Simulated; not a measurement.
# Bi: one candidate of a structure search, part 3 of 4

Where does this trial cell of Bi go when cell and atoms are let free, and does the end survive a random kick?

DFT PBE, scalar-relativistic, plane waves, PAW. The steps go on from the part before.

**7. Rough relaxation on the coarse mesh (after the kick)**

The input, input.yaml:

```yaml
crystal:
  lattice:
    - [3.2111568357, 0.0, 0.0]
    - [0.0534644593, 8.4127697153, 0.0]
    - [0.0179293455, 0.0825233456, 16.3973409514]
  atoms:
    - { symbol: Bi, position: [0.0018713419, 0.4350684004, 0.0947325859] }
    - { symbol: Bi, position: [0.9747351338, 0.4654467265, 0.5980436623] }
    - { symbol: Bi, position: [0.997914266, 0.2272458948, 0.2781730522] }
    - { symbol: Bi, position: [0.9973458472, 0.2698631624, 0.7778095099] }
    - { symbol: Bi, position: [0.0026541528, 0.7301368376, 0.2221904901] }
    - { symbol: Bi, position: [0.002085734, 0.7727541052, 0.7218269478] }
    - { symbol: Bi, position: [0.9735649025, 0.9621087795, 0.9003289992] }
    - { symbol: Bi, position: [0.9979452874, 0.9315303303, 0.4056104229] }
    - { symbol: Bi, position: [0.9981286581, 0.5649315996, 0.9052674141] }
    - { symbol: Bi, position: [0.0252648662, 0.5345532735, 0.4019563377] }
    - { symbol: Bi, position: [0.0264350975, 0.0378912205, 0.0996710008] }
    - { symbol: Bi, position: [0.0020547126, 0.0684696697, 0.5943895771] }
basis:
  ecutwfc: 420
kpoints:
  mp_grid: { grid: [6, 2, 1] }
hamiltonian:
  xc: pbe
scf:
  occupations: { method: gaussian, width: 0.1 }
  lower_state_search: "off"
output:
  forces: true
  stress: true
  eigenvalues: true
relax:
  adjacent_minimum: "off"
  f_tol: 0.04
  max_steps: 70
  cell: { stress_tol: 0.4 }
```

On the command line:

```sh
$ dft run input.yaml --threads 4 --pin off --max-ram 8192MiB --backend cpu --events-out ev --progress --plain --runs-dir out
```

The program printed:

```text
Warning: RAYON_NUM_THREADS=4 ignored (pool sized by the plan → 4); use --threads N
Engine: dft, aarch64-unknown-linux-gnu
Pseudopotentials: kind: paw
Pseudopotential: Bi, paw, valence charge 15, recommended cutoff 420 eV (normal), Bi.paw
Functional definition: PBE
  parameter kappa = 0.804
  parameter beta = 0.06672455060314922
  exchange = pbe_x(kappa = kappa, mu = beta*pi^2/3)
  correlation = pbe_c(beta = beta)
Crystal: 12 atoms, lattice volume = 442.970 Å³
Basis set: ecut = 420 eV, 8691 PW (Γ), exchange–correlation on 48×120×240 points (8 copies of the dense FFT grid, shifted against one another)
Bands: 108, of which v1, the nominal top of the filled ones, is band 90 counted from 1 (89 counted from 0)
Symmetry: 2 space group operations
Space group: P-1 (ITA 2), of the structure as read, at distance tolerance 7.6e-5 Å
k-points: 8 of 12
Non-local potential: Bi, projectors of the file, l = 0: 2, l = 1: 2, l = 2: 2, l = 3: 2
PAW form: soft (Blöchl's): semilocal exchange-correlation on the pseudo side does not see the compensation charge
PAW one-centre angular grid: Bi, 590 points (default); XC on 64 Gauss nodes
Initial density: superposition of atomic densities (neutral atoms: chi_scale 0, normalization atom), corrected by the library's trained network
Initial wavefunctions: pseudopotential atomic-orbital guess
Functional: x = pbe(κ = 0.804, μ = 0.2195149727645171), c = pbe(β = 0.06672455060314922)
SCF iter   1: F=—  HF=-148757.945168 eV  |F-HF|=—  |Δ(HF+E_count)|=         —  Δρ=2.23e-3  dr2=3.92e-2  ethr=1.77e-3  ⟨swp⟩=6.4  Hψ=3608  notcnv=0  defer=6
preconditioner: auto → LDOS  [metal: Δε(μ)=0.017 eV  Ē_g=19.504 eV  σ=0.100 eV  W_gap=0.10  n_scr=92 (ndim 8)  ℏωp=23.7 eV  f_vac=0.039  D(μ)=8.29/eV (n_scr^D=36)  β→1.0]
SCF iter   2: F=—  HF=-148757.931769 eV  |F-HF|=—  |Δ(HF+E_count)|=   1.34e-2  Δρ=6.78e-4  dr2=1.96e-3  ethr=2.18e-5  ⟨swp⟩=2.5  Hψ=1716  notcnv=0  defer=9
SCF iter   3: F=—  HF=-148757.932029 eV  |F-HF|=—  |Δ(HF+E_count)|=   2.60e-4  Δρ=2.51e-4  dr2=3.83e-4  ethr=1.09e-6  ⟨swp⟩=2.0  Hψ=1505  notcnv=0  defer=9
SCF iter   4: F=—  HF=-148757.931978 eV  |F-HF|=—  |Δ(HF+E_count)|=   5.12e-5  Δρ=7.64e-5  dr2=4.90e-5  ethr=2.13e-7  ⟨swp⟩=2.0  Hψ=1505  notcnv=0  defer=9
SCF iter   5: F=—  HF=-148757.931932 eV  |F-HF|=—  |Δ(HF+E_count)|=   4.57e-5  Δρ=2.72e-5  dr2=4.96e-6  ethr=2.72e-8  ⟨swp⟩=3.0  Hψ=1560  notcnv=0  defer=9
SCF iter   6: F=—  HF=-148757.931932 eV  |F-HF|=—  |Δ(HF+E_count)|=   6.41e-8  Δρ=7.22e-6  dr2=5.54e-7  ethr=2.75e-9  ⟨swp⟩=2.0  Hψ=1504  notcnv=0  defer=9
SCF iter   7: F=-148757.931932 eV  HF=-148757.931932 eV  |F-HF|=1.12e-8  |Δ(HF+E_count)|=   2.80e-8  Δρ=1.76e-6  dr2=2.62e-8  ethr=5.56e-11  ⟨swp⟩=11.2  Hψ=4695  notcnv=0
SCF 1 converged in 7 iterations: F = -148757.931932 eV  dr2 = 2.62e-8
relax step   1: F+E_penalty+E_count = -148757.93193204 eV  Δ(F+E_penalty+E_count) = +0.000e0 eV  max|allowed force component| = 7.495e-2 eV/Å  Δτ_max = 0.0000 Å  P = +0.167 GPa  Ω = 442.970 Å³  (7 SCF iters, dr2 threshold 1.00e-7 eV, accepted)
[... from here on, the SCF cycles and remarks between the steps are left out ...]
relax step   2: F+E_penalty+E_count = -148757.96328696 eV  Δ(F+E_penalty+E_count) = -3.135e-2 eV  max|allowed force component| = 8.170e-2 eV/Å  Δτ_max = 0.0499 Å  P = -0.195 GPa  Ω = 445.670 Å³  energy of the carried Pulay correction = -4.667e-4 eV  (6 SCF iters, dr2 threshold 7.37e-7 eV, accepted)
relax step   3: F+E_penalty+E_count = -148757.95306522 eV  Δ(F+E_penalty+E_count) = +1.022e-2 eV  max|allowed force component| = 4.226e-1 eV/Å  Δτ_max = 0.1483 Å  P = -0.880 GPa  Ω = 451.132 Å³  energy of the carried Pulay correction = -1.402e-3 eV  (6 SCF iters, dr2 threshold 1.09e-6 eV, rejected (line search))
relax step   4: F+E_penalty+E_count = -148758.01362576 eV  Δ(F+E_penalty+E_count) = -5.034e-2 eV  max|allowed force component| = 1.075e-1 eV/Å  Δτ_max = 0.0564 Å  P = -0.285 GPa  Ω = 446.566 Å³  energy of the carried Pulay correction = -6.209e-4 eV  (8 SCF iters, accepted)
relax step   5: F+E_penalty+E_count = -148758.06934049 eV  Δ(F+E_penalty+E_count) = -5.571e-2 eV  max|allowed force component| = 6.214e-2 eV/Å  Δτ_max = 0.0795 Å  P = -0.176 GPa  Ω = 445.218 Å³  energy of the carried Pulay correction = -3.888e-4 eV  (5 SCF iters, dr2 threshold 8.48e-7 eV, accepted)
relax step   6: F+E_penalty+E_count = -148758.13952807 eV  Δ(F+E_penalty+E_count) = -7.019e-2 eV  max|allowed force component| = 1.220e-1 eV/Å  Δτ_max = 0.1500 Å  P = -0.197 GPa  Ω = 441.949 Å³  energy of the carried Pulay correction = +1.771e-4 eV  (7 SCF iters, dr2 threshold 2.41e-7 eV, accepted)
relax step   7: F+E_penalty+E_count = -148758.13547584 eV  Δ(F+E_penalty+E_count) = +4.052e-3 eV  max|allowed force component| = 1.152e-1 eV/Å  Δτ_max = 0.1997 Å  P = -0.251 GPa  Ω = 435.794 Å³  energy of the carried Pulay correction = +1.254e-3 eV  (6 SCF iters, dr2 threshold 9.31e-7 eV, rejected (line search))
relax step   8: F+E_penalty+E_count = -148758.17484722 eV  Δ(F+E_penalty+E_count) = -3.532e-2 eV  max|allowed force component| = 8.718e-2 eV/Å  Δτ_max = 0.0960 Å  P = +0.287 GPa  Ω = 435.055 Å³  energy of the carried Pulay correction = +1.384e-3 eV  (8 SCF iters, accepted)
relax step   9: F+E_penalty+E_count = -148758.19823799 eV  Δ(F+E_penalty+E_count) = -2.339e-2 eV  max|allowed force component| = 7.390e-2 eV/Å  Δτ_max = 0.1000 Å  P = -0.099 GPa  Ω = 437.002 Å³  energy of the carried Pulay correction = +1.041e-3 eV  (6 SCF iters, dr2 threshold 9.40e-7 eV, accepted)
relax step  10: F+E_penalty+E_count = -148758.20743841 eV  Δ(F+E_penalty+E_count) = -9.200e-3 eV  max|allowed force component| = 1.209e-1 eV/Å  Δτ_max = 0.1466 Å  P = -0.294 GPa  Ω = 436.043 Å³  energy of the carried Pulay correction = +1.210e-3 eV  (6 SCF iters, dr2 threshold 3.41e-7 eV, accepted)
relax step  11: F+E_penalty+E_count = -148758.22150985 eV  Δ(F+E_penalty+E_count) = -1.407e-2 eV  max|allowed force component| = 8.398e-2 eV/Å  Δτ_max = 0.0374 Å  P = -0.179 GPa  Ω = 435.098 Å³  energy of the carried Pulay correction = +1.377e-3 eV  (5 SCF iters, dr2 threshold 1.20e-6 eV, accepted)
relax step  12: F+E_penalty+E_count = -148758.23660918 eV  Δ(F+E_penalty+E_count) = -1.510e-2 eV  max|allowed force component| = 4.611e-2 eV/Å  Δτ_max = 0.0844 Å  P = -0.071 GPa  Ω = 433.084 Å³  energy of the carried Pulay correction = +1.733e-3 eV  (6 SCF iters, dr2 threshold 4.41e-7 eV, accepted)
relax step  13: F+E_penalty+E_count = -148758.25586987 eV  Δ(F+E_penalty+E_count) = -1.926e-2 eV  max|allowed force component| = 9.021e-2 eV/Å  Δτ_max = 0.1494 Å  P = -0.074 GPa  Ω = 431.154 Å³  energy of the carried Pulay correction = +2.076e-3 eV  (7 SCF iters, dr2 threshold 1.33e-7 eV, accepted)
relax step  14: F+E_penalty+E_count = -148758.24816165 eV  Δ(F+E_penalty+E_count) = +7.708e-3 eV  max|allowed force component| = 1.068e-1 eV/Å  Δτ_max = 0.1710 Å  P = +0.162 GPa  Ω = 428.058 Å³  energy of the carried Pulay correction = +2.629e-3 eV  (7 SCF iters, dr2 threshold 5.09e-7 eV, rejected (line search))
relax step  15: F+E_penalty+E_count = -148758.27342277 eV  Δ(F+E_penalty+E_count) = -1.755e-2 eV  max|allowed force component| = 5.471e-2 eV/Å  Δτ_max = 0.0855 Å  P = +0.046 GPa  Ω = 430.105 Å³  energy of the carried Pulay correction = +2.263e-3 eV  (8 SCF iters, accepted)
relax step  16: F+E_penalty+E_count = -148758.30373106 eV  Δ(F+E_penalty+E_count) = -3.031e-2 eV  max|allowed force component| = 5.723e-2 eV/Å  Δτ_max = 0.0978 Å  P = -0.039 GPa  Ω = 429.831 Å³  energy of the carried Pulay correction = +2.312e-3 eV  (7 SCF iters, dr2 threshold 1.87e-7 eV, accepted)
relax step  17: F+E_penalty+E_count = -148758.30796103 eV  Δ(F+E_penalty+E_count) = -4.230e-3 eV  max|allowed force component| = 4.531e-2 eV/Å  Δτ_max = 0.0731 Å  P = -0.018 GPa  Ω = 428.346 Å³  energy of the carried Pulay correction = +2.577e-3 eV  (7 SCF iters, dr2 threshold 2.05e-7 eV, accepted)
relax step  18: F+E_penalty+E_count = -148758.31159638 eV  Δ(F+E_penalty+E_count) = -3.635e-3 eV  max|allowed force component| = 2.040e-2 eV/Å  Δτ_max = 0.0417 Å  P = +0.022 GPa  Ω = 428.642 Å³  energy of the carried Pulay correction = +2.524e-3 eV  (6 SCF iters, dr2 threshold 1.28e-7 eV, accepted)
relax step  19: F+E_penalty+E_count = -148758.31451500 eV  Δ(F+E_penalty+E_count) = -2.919e-3 eV  max|allowed force component| = 2.032e-2 eV/Å  Δτ_max = 0.0000 Å  P = +0.045 GPa  Ω = 428.642 Å³  stress off target by 9.03e-2 GPa  SCF on the basis re-selected at this cell (its energy is not comparable with the rows above)  (6 SCF iters)
basis re-selected at this cell: Δ(F+E_penalty+E_count) = -2.919e-3 eV, ΔP = +0.022 GPa vs the last step (what re-selecting the basis moved, of the pressure what is left beyond the Pulay correction that the steps carried, after the strain that the cell walked since its last selection, with what the two solves' SCF thresholds leave and, on support functions, any second-order correction that the steps lacked; it is no measure of the basis error at this ecutwfc). The dense FFT grid was sized anew with the basis: this SCF ran on 24×64×96 points, the steps before it on 24×60×120, so part of this shift can come from that change (see relax.cell in the input reference). This SCF's stress stands 9.03e-2 GPa from its target on what of the cell is left free (relax.cell.stress_tol is 4.00e-1 GPa) and its largest allowed force component is 2.03e-2 eV/Å (relax.f_tol is 4.00e-2 eV/Å): within both
SCF converged after 6 iterations
Free energy (F): -148758.314515 eV
Harris-Foulkes:  -148758.314515 eV  (|F-HF|=1.08e-9)
Internal energy: -148758.310177 eV  (E = F + TS)
E sigma→0 (E₀):  -148758.312346 eV
Entropy (-TS):   -0.004338 eV (-0.362 meV/atom)
Fermi energy:    9.365246 eV
--- Per-component energies (eV) ---
  E_band       = -1347.310905
  E_kinetic    = 3622.740133
  E_local      = -18813.435096  (includes V_loc(G=0)·N_el)
  E_nonlocal   = 6714.848858
  E_hartree    = 6143.989226
  E_xc         = -1812.214937
  E_vxc        = -1726.773330  (∫ρ·V_xc dr)
  E_paw        = -127957.774819  (= ΣΔE_a)
  E_vpaw       = -3432.668946  (= ΣTr[D̂ρ^β])
  E_aug_tail   = -0.005209  (compensation charges beyond the density's cutoff)
  E_ewald      = -16656.458333
  E_smearing   = -0.004338  (= −TS)
  E_closure    = 0.000000  (closes the sum)
  Σ components = -148758.314515   (vs F -148758.314515, Δ=0.00e0)
--- Forces (eV/Å), atoms counted from 1 ---
  atom   1  Bi    -0.00007590     0.00297584     0.02032338
  atom   2  Bi    -0.00018808     0.00570334     0.00280160
  atom   3  Bi     0.00002295     0.00168053     0.01055406
  atom   4  Bi    -0.00001732     0.00072825     0.00105312
  atom   5  Bi     0.00001732    -0.00072825    -0.00105312
  atom   6  Bi    -0.00002295    -0.00168053    -0.01055406
  atom   7  Bi    -0.00019399     0.00150491    -0.00845354
  atom   8  Bi    -0.00016127    -0.00275427    -0.01514712
  atom   9  Bi     0.00007590    -0.00297584    -0.02032338
  atom  10  Bi     0.00018808    -0.00570334    -0.00280160
  atom  11  Bi     0.00019399    -0.00150491     0.00845354
  atom  12  Bi     0.00016127     0.00275427     0.01514712
  max |Σ_I F_I| component: 5.20e-18 eV/Å
--- Stress (GPa, compression-positive) ---
        0.050531      -0.003403      -0.000021
       -0.003403       0.088695      -0.011389
       -0.000021      -0.011389      -0.005489
  P = ⅓ Tr σ = 0.0446 GPa (0.446 kbar)
--- Band table (eV; the first three rows and the last of 8) ---
  k-point 0: bands = ["-13.4522", "-13.4435", "-13.4428", "-13.4390", "-13.4143", "-13.4099", "-13.4059", "-13.3848", "-13.3739", "-13.3690", "-13.3618", "-13.3392", "-13.3379", "-13.3321", "-13.3239", "-13.3073", "-13.3069", "-13.2880", "-13.2771", "-13.2697", "-13.2608", "-13.2493", "-13.2402", "-13.2309", "-13.2289", "-13.2199", "-13.2095", "-13.2061", "-13.2037", "-13.1983", "-13.1972", "-13.1960", "-13.1929", "-13.1871", "-13.1807", "-13.1797", "-13.1795", "-13.1788", "-13.1765", "-13.1691", "-13.1657", "-13.1644", "-13.1626", "-13.1590", "-13.1535", "-13.1496", "-13.1495", "-13.1381", "-13.1331", "-13.1317", "-13.1301", "-13.1296", "-13.1274", "-13.1257", "-13.1227", "-13.1199", "-13.1188", "-13.1158", "-13.1140", "-13.0918", "-3.4507", "-2.9601", "-2.8374", "-2.1801", "-1.9948", "-1.9788", "-1.9010", "-1.8710", "-1.2392", "-1.1194", "-0.9411", "-0.8706", "4.8173", "5.7062", "5.7474", "6.2173", "6.2441", "6.4168", "6.7816", "6.9915", "7.2055", "7.5811", "7.8057", "7.8399", "8.1648", "8.4578", "8.6929", "10.1446", "10.1568", "10.6241", "11.1410", "11.6641", "12.8058", "12.9941", "13.0554", "13.1039", "13.2321", "13.6398", "13.7783", "13.9704", "14.4846", "14.6420", "14.6590", "14.6708", "14.7554", "14.7700", "15.3504", "15.4644"]
[... 3 lines left out ...]
--- Relaxed structure (18 steps of the walk, 15 accepted, 1 SCFs on fresh bases) ---
  F+E_penalty+E_count = -148758.31451500 eV   max|allowed force component| = 2.032e-2 eV/Å   (the final SCF, on the basis selected at the relaxed cell)
  cell:  # Å, volume = 428.6420 Å³
    - [3.21466049210349, -0.009129277967206261, -0.001943603994413803]
    - [0.029605396653755424, 9.344980056883687, 0.024976934414581292]
    - [0.007789542515757725, 0.1403638409280204, 14.26883768208698]
  atoms:
    - { symbol: Bi, position: [0.00027386820794283724, 0.43935471482863636, 0.10623772990399141] }
    - { symbol: Bi, position: [1.0003469462623171, 0.4437805720469745, 0.6074833349202714] }
    - { symbol: Bi, position: [1.0000979651620068, 0.2317495862220148, 0.315498899892547] }
    - { symbol: Bi, position: [1.0001554672139432, 0.23680302077024834, 0.8147916162258417] }
    - { symbol: Bi, position: [-0.00015546721394330736, 0.7631969792297516, 0.1852083837741582] }
    - { symbol: Bi, position: [-9.796516200657698e-5, 0.7682504137779852, 0.6845011001074531] }
    - { symbol: Bi, position: [1.0005670598234497, 0.9151958119395167, 0.899881802519384] }
    - { symbol: Bi, position: [1.000443705023939, 0.9102405685276298, 0.40145402194821866] }
    - { symbol: Bi, position: [0.9997261317920574, 0.5606452851713634, 0.8937622700960086] }
    - { symbol: Bi, position: [-0.0003469462623168759, 0.5562194279530256, 0.3925166650797285] }
    - { symbol: Bi, position: [-0.0005670598234494133, 0.08480418806048301, 0.10011819748061598] }
    - { symbol: Bi, position: [-0.0004437050239389829, 0.08975943147237019, 0.5985459780517814] }
```

Run time: 2.9 min. Hardware: 4 threads of Arm Neoverse V1, shared host; peak memory 1.3 GiB.

Step by step:

| step | energy from step 1 (eV/cell) | largest force component (eV/Å) | pressure (GPa) | volume (Å³) |
| --- | --- | --- | --- | --- |
| 1 | 0.0000 | 0.0749 | 0.17 | 442.97 |
| 2 | -0.0314 | 0.0817 | -0.20 | 445.67 |
| 3 | -0.0211 | 0.4226 | -0.88 | 451.13 |
| 4 | -0.0817 | 0.1075 | -0.29 | 446.57 |
| 5 | -0.1374 | 0.0621 | -0.18 | 445.22 |
| 6 | -0.2076 | 0.1220 | -0.20 | 441.95 |
| 7 | -0.2035 | 0.1152 | -0.25 | 435.79 |
| 8 | -0.2429 | 0.0872 | 0.29 | 435.05 |
| 9 | -0.2663 | 0.0739 | -0.10 | 437.00 |
| 10 | -0.2755 | 0.1209 | -0.29 | 436.04 |
| 11 | -0.2896 | 0.0840 | -0.18 | 435.10 |
| 12 | -0.3047 | 0.0461 | -0.07 | 433.08 |
| 13 | -0.3239 | 0.0902 | -0.07 | 431.15 |
| 14 | -0.3162 | 0.1068 | 0.16 | 428.06 |
| 15 | -0.3415 | 0.0547 | 0.05 | 430.11 |
| 16 | -0.3718 | 0.0572 | -0.04 | 429.83 |
| 17 | -0.3760 | 0.0453 | -0.02 | 428.35 |
| 18 | -0.3797 | 0.0204 | 0.02 | 428.64 |
| 19 | -0.3826 | 0.0203 | 0.04 | 428.64 |

Step 1 is the start. Step 19 repeats the geometry before it on a plane-wave basis chosen anew for that cell, so its energy need not be comparable with the rows above. Steps 3, 7, 14 were tried and not accepted.

|  | before | after | change |
| --- | --- | --- | --- |
| a (Å) | 3.211 | 3.215 | +0.1 % |
| b (Å) | 8.413 | 9.345 | +11.1 % |
| c (Å) | 16.398 | 14.270 | -13.0 % |
| α (°) | 89.71 | 89.28 | -0.5 % |
| β (°) | 89.94 | 90.00 | +0.1 % |
| γ (°) | 89.64 | 89.98 | +0.4 % |
| volume (Å³/atom) | 36.91 | 35.72 | -3.2 % |
| shortest distance (Å) | 3.211 | 3.215 | +0.1 % |
| space group (0.01 Å) | P-1 | P2/m | changed |

Forces and stress were held to the start's 2 operations: a distortion of lower symmetry was not tested.

[end of part 3 of 4]
